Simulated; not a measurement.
# V(CH2)Cl3 (CH2Cl3V): an energy map over bond length V1–C2 and angle C2–V1–Cl6

Aim: map the energy of V(CH2)Cl3 (CH₂Cl₃V) over two coordinates, and find its wells, ridges and stiffness.

The runs use an electronic-structure code; RKS PBE-D4/def2-SVP.

## (1) Where the work starts

7 atoms, charge 0, spin multiplicity 1.

Atoms are counted from 1 here; the program's logs count them from 0.

Bond lengths: V1–C2 1.771 Å, V1–Cl5 2.138 Å, V1–Cl6 2.139 Å, V1–Cl7 2.170 Å, C2–H3 1.108 Å, C2–H4 1.108 Å. Angles: C2–V1–Cl5 106.8°, C2–V1–Cl6 106.7°, C2–V1–Cl7 105.0°, Cl5–V1–Cl6 117.7°, Cl5–V1–Cl7 110.0°, Cl6–V1–Cl7 109.8°, V1–C2–H3 120.9°, V1–C2–H4 121.1°, H3–C2–H4 117.7°.

As a file:

```xyz
7
CH2Cl3V
V     0.02786    0.04952   -0.66514
C     0.02483    0.03707    1.10582
H    -0.82931    0.45128    1.67674
H     0.82417   -0.47685    1.67495
Cl    2.07253   -0.06161   -1.28103
Cl   -1.10010    1.76285   -1.27147
Cl   -1.01999   -1.76226   -1.23988
```

This geometry comes from a loose relaxation at PBE in a small basis, which is not shown.

## (3) The grid

- bond length V1–C2: 11 values from 1.559 to 2.214 Å
- angle C2–V1–Cl6: 11 values from 71.8 to 141.8 °

Nothing else is relaxed (all other coordinates rigid). Energies count from the relaxed molecule at the same level. Points are written as (first, second).

(The set-up runs are not shown.)

## (4) Point (1.690 Å, 92.8°)

File input.yaml:

```yaml
crystal:
  periodic: [false, false, false]
  atoms:
    - { symbol: V, position_ang: [0.028136, 0.050043, -0.664853] }
    - { symbol: C, position_ang: [-0.200102, 0.379325, 0.97697] }
    - { symbol: H, position_ang: [-1.117199, 0.888494, 1.33335] }
    - { symbol: H, position_ang: [0.507922, -0.000449, 1.739666] }
    - { symbol: Cl, position_ang: [2.072543, -0.061, -1.28227] }
    - { symbol: Cl, position_ang: [-1.099598, 1.763187, -1.272776] }
    - { symbol: Cl, position_ang: [-1.019836, -1.761947, -1.238335] }
basis:
  gaussian: { orbitals: def2-SVP }
hamiltonian:
  xc: pbe
  dispersion: d4
output:
  forces: true
```

Launch:

```sh
> dft run input.yaml --threads 1 --pin off --max-ram 2560MiB --backend cpu --events-out ev --progress --plain --runs-dir out
```

Further runs follow: all other points of the grid.

What does the calculation give? Wanted: lowest point; highest computed point; largest force on an atom.

As calculated:

| quantity | value |
| --- | --- |
| lowest point | (1.755 Å, 106.8°), 0.32 kJ/mol |
| highest computed point | (1.559 Å, 71.8°), 300 kJ/mol above the lowest |
| largest force on an atom (eV/Å) | 0.4 at (1.755 Å, 106.8°) to 10.8 at (1.559 Å, 71.8°); 0.4 at the lowest point |
| time for the whole task | 18 min on 1 thread, shared host |

The lowest computed point is at (1.755 Å, 106.8°), 0.32 kJ/mol from the relaxed molecule at the same level. The grid is coarse, so the true minimum lies between grid points and may sit elsewhere than the lowest one. It is the only kind of minimum in the scanned range. The highest computed point, (1.559 Å, 71.8°), lies 300 kJ/mol above the lowest. Round the minimum the two coordinates are nearly uncoupled.

Hardware used for the timed run behind this: one thread of Arm Neoverse V1. The machine was shared with other jobs. The program was a development build.
